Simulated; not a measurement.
# BiS (Pm-3m): a series of runs

The runs below take BiS through single point, relaxation of cell and atoms, with PBE, PBEsol+D3(BJ).

All numbers are computed with an electronic-structure code; they aren't measurements. Logs are shortened: lines on timing, memory, paths and dates and some standing lists are left out, and cuts for length are marked.

**1. Starting point**

It takes space group Pm-3m (No. 221, cubic). The conventional cell has a = 4.003 Å, b = 4.003 Å, c = 4.003 Å, α = 90.00°, β = 90.00°, γ = 90.00°. Bi (site symmetry m-3m) has 8 S at 3.47 Å as nearest neighbours. S (site symmetry m-3m) has 8 Bi at 3.47 Å as nearest neighbours.

The cell was built by a generator and needn't be a form met in nature.

**2. Single point, PBE**

File input.yaml:

```yaml
crystal:
  lattice:
    - [4.00294434, 0.0, 0.0]
    - [0.0, 4.00294434, 0.0]
    - [0.0, 0.0, 4.00294434]
  atoms:
    - { symbol: Bi, position: [0.5, 0.5, 0.5] }
    - { symbol: S, position: [0.0, 0.0, 0.0] }
hamiltonian:
  xc: pbe
  pseudopotentials: { kind: paw }
kpoints:
  mp_grid: { grid: [7, 7, 7] }
scf:
  occupations: { method: gaussian, width: 0.022 }
output:
  forces: true
  stress: true
  eigenvalues: true
```

Potentials or basis: built-in PAW.

Command:

```sh
> dft run input.yaml --threads 2 --pin off --max-ram 5632MiB --backend cpu --events-out ev --progress --plain --runs-dir out
```

The log of the run:

```text
Warning: RAYON_NUM_THREADS=2 ignored (pool sized by the plan → 2); use --threads N
Engine: dft, x86_64-unknown-linux-gnu
Pseudopotentials: kind: paw
Pseudopotential: Bi, paw, valence charge 15, recommended cutoff 420 eV (normal), Bi.paw
Pseudopotential: S, paw, valence charge 6, recommended cutoff 420 eV (normal), S.paw
Functional definition: PBE
  parameter kappa = 0.804
  parameter beta = 0.06672455060314922
  exchange = pbe_x(kappa = kappa, mu = beta*pi^2/3)
  correlation = pbe_c(beta = beta)
Crystal: 2 atoms, lattice volume = 64.141 Å³
Basis set: ecut = 420 eV, 1237 PW (Γ), exchange–correlation on 54×54×54 points (8 copies of the dense FFT grid, shifted against one another)
Bands: 15, of which v1, the nominal top of the filled ones, is band 11 counted from 1 (10 counted from 0)
Symmetry: 48 space group operations
Space group: Pm-3m (ITA 221), of the structure as read, at distance tolerance 4.0e-5 Å
k-points: 20 of 343
Non-local potential: Bi, projectors of the file, l = 0: 2, l = 1: 2, l = 2: 2, l = 3: 2
Non-local potential: S, projectors of the file, l = 0: 2, l = 1: 2, l = 2: 2
PAW form: soft (Blöchl's): semilocal exchange-correlation on the pseudo side does not see the compensation charge
PAW one-centre angular grid: Bi, 590 points (default); XC on 64 Gauss nodes
PAW one-centre angular grid: S, 110 points (default); XC on 64 Gauss nodes
Initial density: superposition of atomic densities (neutral atoms: chi_scale 0, normalization atom), corrected by the library's trained network
Initial wavefunctions: pseudopotential atomic-orbital guess
Functional: x = pbe(κ = 0.804, μ = 0.2195149727645171), c = pbe(β = 0.06672455060314922)
SCF iter   1: F=—  HF=-13297.719181 eV  |F-HF|=—  |Δ(HF+E_count)|=         —  Δρ=1.13e-3  dr2=1.66e-3  ethr=1.77e-3  ⟨swp⟩=6.7  Hψ=1718  notcnv=0
preconditioner: auto → Resta (q_TF=auto, 2.265 Å⁻¹)  ε∞=3.7  [insulator: Δε(μ)=0.125 eV  Ē_g=9.360 eV  σ=0.022 eV  W_gap=0.86  n_scr=18 (ndim 8)  ℏωp=15.4 eV  f_vac=0.000  D(μ)=2.13/eV (n_scr^D=18)  ε∞_Penn≈3.7]
SCF iter   2: F=—  HF=-13297.718675 eV  |F-HF|=—  |Δ(HF+E_count)|=   5.06e-4  Δρ=5.26e-4  dr2=2.40e-4  ethr=7.90e-6  ⟨swp⟩=2.6  Hψ=778  notcnv=0  defer=8
SCF iter   3: F=—  HF=-13297.718810 eV  |F-HF|=—  |Δ(HF+E_count)|=   1.34e-4  Δρ=2.08e-4  dr2=3.16e-5  ethr=1.14e-6  ⟨swp⟩=2.8  Hψ=498  notcnv=0  defer=8
SCF iter   4: F=—  HF=-13297.718905 eV  |F-HF|=—  |Δ(HF+E_count)|=   9.50e-5  Δρ=5.71e-5  dr2=2.27e-6  ethr=1.51e-7  ⟨swp⟩=2.1  Hψ=369  notcnv=0  defer=8
iter 5 did not close the SCF: its close was put off for the readings that it lacked (scf_convergence_deferred on its scf_iter line)
SCF iter   5: F=-13297.718907 eV  HF=-13297.718907 eV  |F-HF|=1.70e-8  |Δ(HF+E_count)|=   2.02e-6  Δρ=8.06e-6  dr2=4.82e-8  ethr=1.08e-8  ⟨swp⟩=2.5  Hψ=410  notcnv=0  defer=8
SCF iter   6: F=-13297.718907 eV  HF=-13297.718907 eV  |F-HF|=3.94e-9  |Δ(HF+E_count)|=   4.14e-8  Δρ=2.67e-6  dr2=5.53e-9  ethr=2.29e-10  ⟨swp⟩=5.3  Hψ=1299  notcnv=0
SCF 1 converged in 6 iterations: F = -13297.718907 eV  dr2 = 5.53e-9
SCF converged after 6 iterations
Free energy (F): -13297.718907 eV
Harris-Foulkes:  -13297.718907 eV  (|F-HF|=3.94e-9)
Internal energy: -13297.718387 eV  (E = F + TS)
E sigma→0 (E₀):  -13297.718647 eV
Entropy (-TS):   -0.000520 eV (-0.260 meV/atom)
Fermi energy:    6.815530 eV
--- Per-component energies (eV) ---
  E_band       = -157.185640
  E_kinetic    = 398.712958
  E_local      = -1746.032869  (includes V_loc(G=0)·N_el)
  E_nonlocal   = 589.710377
  E_hartree    = 558.712879
  E_xc         = -244.258932
  E_vxc        = -225.927356  (∫ρ·V_xc dr)
  E_paw        = -11262.983501  (= ΣΔE_a)
  E_vpaw       = -291.074890  (= ΣTr[D̂ρ^β])
  E_aug_tail   = -0.000441  (compensation charges beyond the density's cutoff)
  E_ewald      = -1591.578859
  E_smearing   = -0.000520  (= −TS)
  E_closure    = 0.000000  (closes the sum)
  Σ components = -13297.718907   (vs F -13297.718907, Δ=0.00e0)
--- Forces (eV/Å), atoms counted from 1 ---
  atom   1  Bi     0.00000000    -0.00000000    -0.00000000
  atom   2  S     -0.00000000     0.00000000    -0.00000000
  max |Σ_I F_I| component: 3.33e-29 eV/Å
--- Stress (GPa, compression-positive) ---
      -10.893162       0.000000      -0.000000
        0.000000     -10.893162       0.000000
        0.000000      -0.000000     -10.893162
  P = ⅓ Tr σ = -10.8932 GPa (-108.932 kbar)
--- Band table (eV; the first three rows and the last of 20) ---
  k-point 0: bands = ["-17.0153", "-17.0153", "-16.9707", "-16.9707", "-16.9707", "-6.3374", "-3.2889", "4.5550", "4.5550", "4.5550", "9.2452", "9.2452", "9.2452", "11.2272", "11.2272"]
  k-point 1: bands = ["-17.0151", "-17.0094", "-16.9723", "-16.9723", "-16.9706", "-6.2083", "-3.4226", "4.4049", "4.6820", "4.6820", "8.2472", "9.0183", "9.0183", "11.3951", "12.1437"]
  k-point 2: bands = ["-17.0147", "-16.9962", "-16.9758", "-16.9758", "-16.9703", "-5.8437", "-3.8116", "4.2763", "5.0208", "5.0208", "6.7079", "8.4515", "8.4515", "11.8974", "13.9570"]
  k-point 19: bands = ["-16.9869", "-16.9868", "-16.9868", "-16.9691", "-16.9691", "-4.7950", "-3.5080", "3.6406", "3.9659", "3.9659", "5.3605", "5.3605", "5.9625", "15.8068", "16.3442"]
```

Wall time 0.31 s (2 threads of AMD EPYC 9R45 (Zen 5), shared host); peak memory 0.35 GiB.

Results:

| Property | Result |
| --- | --- |
| Free energy | -13297.7189 eV |
| Pressure | -10.9 GPa |
| Band gap on the k mesh | none (metal or under the smearing width) |

Levels at points of the mesh, in eV from the Fermi level:
| k point | band 6 | band 7 | band 8 | band 9 | band 10 | band 11 | band 12 | band 13 | band 14 | band 15 |
| --- | --- | --- | --- | --- | --- | --- | --- | --- | --- | --- |
| (0.00, 0.00, 0.00) | -13.15 | -10.10 | -2.26 | -2.26 | -2.26 | 2.43 | 2.43 | 2.43 | 4.41 | 4.41 |

Caveat: spin-orbit coupling is left out, which moves the levels of the heavy elements.

**3. Single point, PBE**

input.yaml, as its differences from that of step 2:

```diff
@@ -14,3 +14,3 @@
 scf:
-  occupations: { method: gaussian, width: 0.022 }
+  occupations: { method: gaussian, width: 0.023 }
 output:
```

Potentials or basis: built-in PAW.

Command:

```sh
> dft run input.yaml --threads 2 --pin off --max-ram 5632MiB --backend cpu --events-out ev --progress --plain --runs-dir out
```

Wall time 0.33 s (2 threads of AMD EPYC 9R45 (Zen 5), shared host); peak memory 0.35 GiB.

Results (log left out):

```
Free energy            : -13297.7189 eV
Pressure               : -10.9 GPa
Band gap on the k mesh : none (metal or under the smearing width)
```

Levels at points of the mesh, in eV from the Fermi level:
```tsv
k point	band 8	band 9	band 10	band 11	band 12	band 13
(0.00, 0.00, 0.00)	-2.26	-2.26	-2.26	2.43	2.43	2.43
```

Caveat: spin-orbit coupling is left out, which moves the levels of the heavy elements.

**4. Single point, PBE**

input.yaml, as its differences from that of step 3:

```diff
@@ -14,3 +14,3 @@
 scf:
-  occupations: { method: gaussian, width: 0.023 }
+  occupations: { method: gaussian, width: 0.024 }
 output:
```

Command:

```sh
> dft run input.yaml --threads 2 --pin off --max-ram 5632MiB --backend cpu --events-out ev --progress --plain --runs-dir out
```

Run time: 0.32 s. Hardware: 2 threads of AMD EPYC 9R45 (Zen 5), shared host; peak memory 0.35 GiB.

Results (log left out):

```
Free energy            : -13297.7190 eV
Pressure               : -10.9 GPa
Band gap on the k mesh : none (metal or under the smearing width)
```

Levels at points of the mesh, in eV from the Fermi level:
| k point | band 8 | band 9 | band 10 | band 11 | band 12 | band 13 |
| --- | --- | --- | --- | --- | --- | --- |
| (0.00, 0.00, 0.00) | -2.26 | -2.26 | -2.26 | 2.43 | 2.43 | 2.43 |

Caveat: spin-orbit coupling is left out, which moves the levels of the heavy elements.

**5. Relaxation of cell and atoms, PBEsol+D3(BJ)**

input.yaml, as its differences from that of step 4:

```diff
@@ -9,4 +9,5 @@
 hamiltonian:
-  xc: pbe
+  xc: pbesol
   pseudopotentials: { kind: paw }
+  dispersion: d3bj
 kpoints:
@@ -14,3 +15,3 @@
 scf:
-  occupations: { method: gaussian, width: 0.024 }
+  occupations: { method: fermi_dirac, width: 0.05 }
 output:
@@ -19 +20,5 @@
   eigenvalues: true
+relax:
+  f_tol: 0.01
+  max_steps: 40
+  cell: { stress_tol: 0.05 }
```

Potentials or basis: built-in PAW.

Command:

```sh
> dft run input.yaml --threads 2 --pin off --max-ram 5632MiB --backend cpu --events-out ev --progress --plain --runs-dir out
```

The log of the run:

```text
Warning: RAYON_NUM_THREADS=2 ignored (pool sized by the plan → 2); use --threads N
[... 4 set-up lines as earlier in the session ...]
Functional definition: PBEsol
  exchange = pbesol_x
  correlation = pbesol_c
Crystal: 2 atoms, lattice volume = 64.141 Å³
Basis set: ecut = 420 eV, 1237 PW (Γ), exchange–correlation on 54×54×54 points (8 copies of the dense FFT grid, shifted against one another)
Bands: 15, of which v1, the nominal top of the filled ones, is band 11 counted from 1 (10 counted from 0)
[... 2 set-up lines as earlier in the session ...]
k-points: 20 of 343
[... 3 set-up lines as earlier in the session ...]
PAW frozen core: Bi, regenerated for the run's functional, and the local potential with it (the file was generated under x = pbe(κ = 0.804, μ = 0.2195149727645171), c = pbe(β = 0.06672455060314922))
PAW frozen core: S, regenerated for the run's functional, and the local potential with it (the file was generated under x = pbe(κ = 0.804, μ = 0.2195149727645171), c = pbe(β = 0.06672455060314922))
[... 4 set-up lines as earlier in the session ...]
Functional: x = pbesol(κ = 0.804, μ = 0.12345679012345678), c = pbesol(β = 0.046)
SCF iter   1: F=—  HF=-13126.495263 eV  |F-HF|=—  |Δ(HF+E_count)|=         —  Δρ=4.43e-3  dr2=3.01e-2  ethr=1.77e-3  ⟨swp⟩=6.1  Hψ=1692  notcnv=0
preconditioner: auto → Kerker (q_TF=auto, 2.265 Å⁻¹)  [metal: Δε(μ)=0.112 eV  Ē_g=9.287 eV  σ=0.050 eV  W_gap=0.44  n_scr=18 (ndim 8)  ℏωp=15.4 eV  f_vac=0.000  D(μ)=1.22/eV (n_scr^D=6)]
SCF iter   2: F=—  HF=-13126.488112 eV  |F-HF|=—  |Δ(HF+E_count)|=   7.15e-3  Δρ=1.57e-3  dr2=2.94e-3  ethr=1.43e-4  ⟨swp⟩=1.8  Hψ=477  notcnv=0
SCF iter   3: F=—  HF=-13126.487749 eV  |F-HF|=—  |Δ(HF+E_count)|=   3.64e-4  Δρ=5.48e-4  dr2=1.84e-4  ethr=1.40e-5  ⟨swp⟩=2.3  Hψ=397  notcnv=0  defer=1
SCF iter   4: F=—  HF=-13126.487808 eV  |F-HF|=—  |Δ(HF+E_count)|=   5.97e-5  Δρ=1.75e-4  dr2=2.98e-5  ethr=8.76e-7  ⟨swp⟩=1.2  Hψ=318  notcnv=0  defer=1
SCF iter   5: F=—  HF=-13126.487952 eV  |F-HF|=—  |Δ(HF+E_count)|=   1.43e-4  Δρ=3.14e-5  dr2=1.01e-6  ethr=1.42e-7  ⟨swp⟩=2.8  Hψ=519  notcnv=0  defer=1
SCF iter   6: F=-13126.487952 eV  HF=-13126.487952 eV  |F-HF|=1.90e-9  |Δ(HF+E_count)|=   5.33e-8  Δρ=4.62e-6  dr2=1.33e-8  ethr=4.76e-10  ⟨swp⟩=7.2  Hψ=1570  notcnv=0
SCF 1 converged in 6 iterations: F = -13126.487952 eV  dr2 = 1.33e-8
relax step   1: F+E_penalty+E_count = -13126.48795172 eV  Δ(F+E_penalty+E_count) = +0.000e0 eV  max|allowed force component| = 1.463e-28 eV/Å  Δτ_max = 0.0000 Å  P = -14.035 GPa  Ω = 64.141 Å³  (6 SCF iters, dr2 threshold 1.00e-7 eV, accepted)
[... 85 lines left out ...]
Internal energy: -13127.908460 eV  (E = F + TS)
E sigma→0 (E₀):  -13127.917550 eV
Entropy (-TS):   -0.018180 eV (-9.090 meV/atom)
Fermi energy:    12.820021 eV
--- Per-component energies (eV) ---
  E_band       = -42.826759
  E_kinetic    = 409.624050
  E_local      = -1403.883958  (includes V_loc(G=0)·N_el)
  E_nonlocal   = 592.758021
  E_hartree    = 442.110934
  E_xc         = -247.949033
  E_vxc        = -233.443533  (∫ρ·V_xc dr)
  E_paw        = -11093.357422  (= ΣΔE_a)
  E_vpaw       = -292.102760  (= ΣTr[D̂ρ^β])
  E_aug_tail   = -0.000452  (compensation charges beyond the density's cutoff)
  E_ewald      = -1826.443422
  E_disp       = -0.918879  (pairwise vdW)
  E_core_change = 0.151702  (= ΣΔE_core)
  E_smearing   = -0.018180  (= −TS)
  E_closure    = 0.000000  (closes the sum)
  Σ components = -13127.926640   (vs F -13127.926640, Δ=0.00e0)
--- Forces (eV/Å), atoms counted from 1 ---
  atom   1  Bi     0.00000000     0.00000000     0.00000000
  atom   2  S     -0.00000000     0.00000000    -0.00000000
  max |Σ_I F_I| component: 2.52e-29 eV/Å
--- Stress (GPa, compression-positive) ---
       -0.014213       0.000000       0.000000
        0.000000      -0.014213       0.000000
        0.000000       0.000000      -0.014213
  P = ⅓ Tr σ = -0.0142 GPa (-0.142 kbar)
--- Band table (eV; the first three rows and the last of 20) ---
  k-point 0: bands = ["-10.9922", "-10.9922", "-10.8149", "-10.8149", "-10.8149", "-3.2738", "3.6532", "9.2549", "9.2549", "9.2549", "16.1870", "16.1870", "17.6625", "17.6625", "17.6625"]
  k-point 1: bands = ["-10.9908", "-10.9651", "-10.8240", "-10.8240", "-10.8141", "-3.0440", "3.1736", "9.1656", "9.4674", "9.4674", "15.7576", "16.3611", "17.0548", "17.0548", "18.0597"]
  k-point 2: bands = ["-10.9876", "-10.9043", "-10.8444", "-10.8444", "-10.8121", "-2.3701", "1.9278", "9.3970", "10.0451", "10.0451", "13.7443", "15.7033", "15.7033", "16.8592", "20.6637"]
  k-point 19: bands = ["-10.9131", "-10.9111", "-10.9111", "-10.7697", "-10.7697", "0.3608", "2.9139", "7.7290", "8.0972", "8.0972", "10.1779", "10.1779", "11.2317", "24.5938", "24.9982"]
--- Relaxed structure (6 steps of the walk, 6 accepted, 1 SCFs on fresh bases) ---
  F+E_penalty+E_count = -13127.92663997 eV   max|allowed force component| = 1.265e-29 eV/Å   (the final SCF, on the basis selected at the relaxed cell)
  cell:  # Å, volume = 42.4428 Å³
    - [3.4882008986560034, 7.960510436800575e-33, 6.68458184864403e-33]
    - [1.1041998347820153e-32, 3.4882008986560034, 0.0]
    - [3.603093937624454e-33, 2.5679065925163143e-34, 3.4882008986560034]
  atoms:
    - { symbol: Bi, position: [0.5, 0.5, 0.5] }
    - { symbol: S, position: [2.4858297295327656e-34, -8.018805578842131e-36, 2.625502027948789e-46] }
```

Run time: 2.4 s. Hardware: 2 threads of AMD EPYC 9R45 (Zen 5), shared host; peak memory 0.4 GiB.

What came out:

```
Free energy                            : -13127.9266 eV
Relaxed volume                         : 21.22 Å³/atom
Relaxed cell                           : a = 3.488 Å, b = 3.488 Å, c = 3.488 Å, α = 90.00°, β = 90.00°, γ = 90.00°
Space group after relaxing (to 0.05 Å) : Pm-3m (No. 221)
Energy gained by relaxing              : 719.3 meV/atom
Ionic steps                            : 7
Pressure after relaxing                : 0.0 GPa
Band gap on the k mesh                 : none (metal or under the smearing width)
```

Step by step:
```tsv
step	energy change (eV)	largest force (eV/Å)	volume (Å³)
1	0.0000	0.0000	64.14
2	-0.7974	0.0000	55.01
3	-1.3305	0.0000	46.97
4	-1.3977	0.0000	39.97
5	-1.4403	0.0000	42.53
6	-1.4404	0.0000	42.44
7	-1.4387	0.0000	42.44
```

Final structure:
```
CELL_PARAMETERS angstrom
3.48820 0.00000 0.00000
0.00000 3.48820 0.00000
0.00000 0.00000 3.48820
ATOMIC_POSITIONS crystal
Bi 0.50000 0.50000 0.50000
S 0.00000 0.00000 0.00000
```

Caveat: the volume moved by over 15 %; the plane-wave basis is chosen anew once the cell has moved, so the energies of steps on either side of that aren't comparable; spin-orbit coupling is left out, which moves the levels of the heavy elements; pairwise dispersion overbinds metals, which lowers pressure and volume; the PAW data sets come from PBE, with cores solved anew for the run's functional, which leaves a small shift of forces and pressure.

**6. Overview**

```csv
task,level,cell,smearing,gap on the mesh (eV),pressure (GPa)
single point,PBE,as given,gaussian 0.022 eV,none,-10.9
single point,PBE,as given,gaussian 0.023 eV,none,-10.9
single point,PBE,as given,gaussian 0.024 eV,none,-10.9
relaxation of cell and atoms,PBEsol+D3(BJ),relaxed,fermi-dirac 0.05 eV,none,0.0
```

Alike in all rows: potentials or basis built-in PAW; no spin polarisation; k mesh 7 × 7 × 7; cutoff (eV) 420.

Every run on the cell as given and a fine mesh finds a metal.

Caveats: spin-orbit coupling is left out, which moves the levels of the heavy elements; the volume moved by over 15 % (some runs); the plane-wave basis is chosen anew once the cell has moved, so the energies of steps on either side of that aren't comparable (some runs); pairwise dispersion overbinds metals, which lowers pressure and volume (some runs); the PAW data sets come from PBE, with cores solved anew for the run's functional, which leaves a small shift of forces and pressure (some runs).

Total energies depend on the potentials used, so only differences within one code and one set of settings carry meaning.
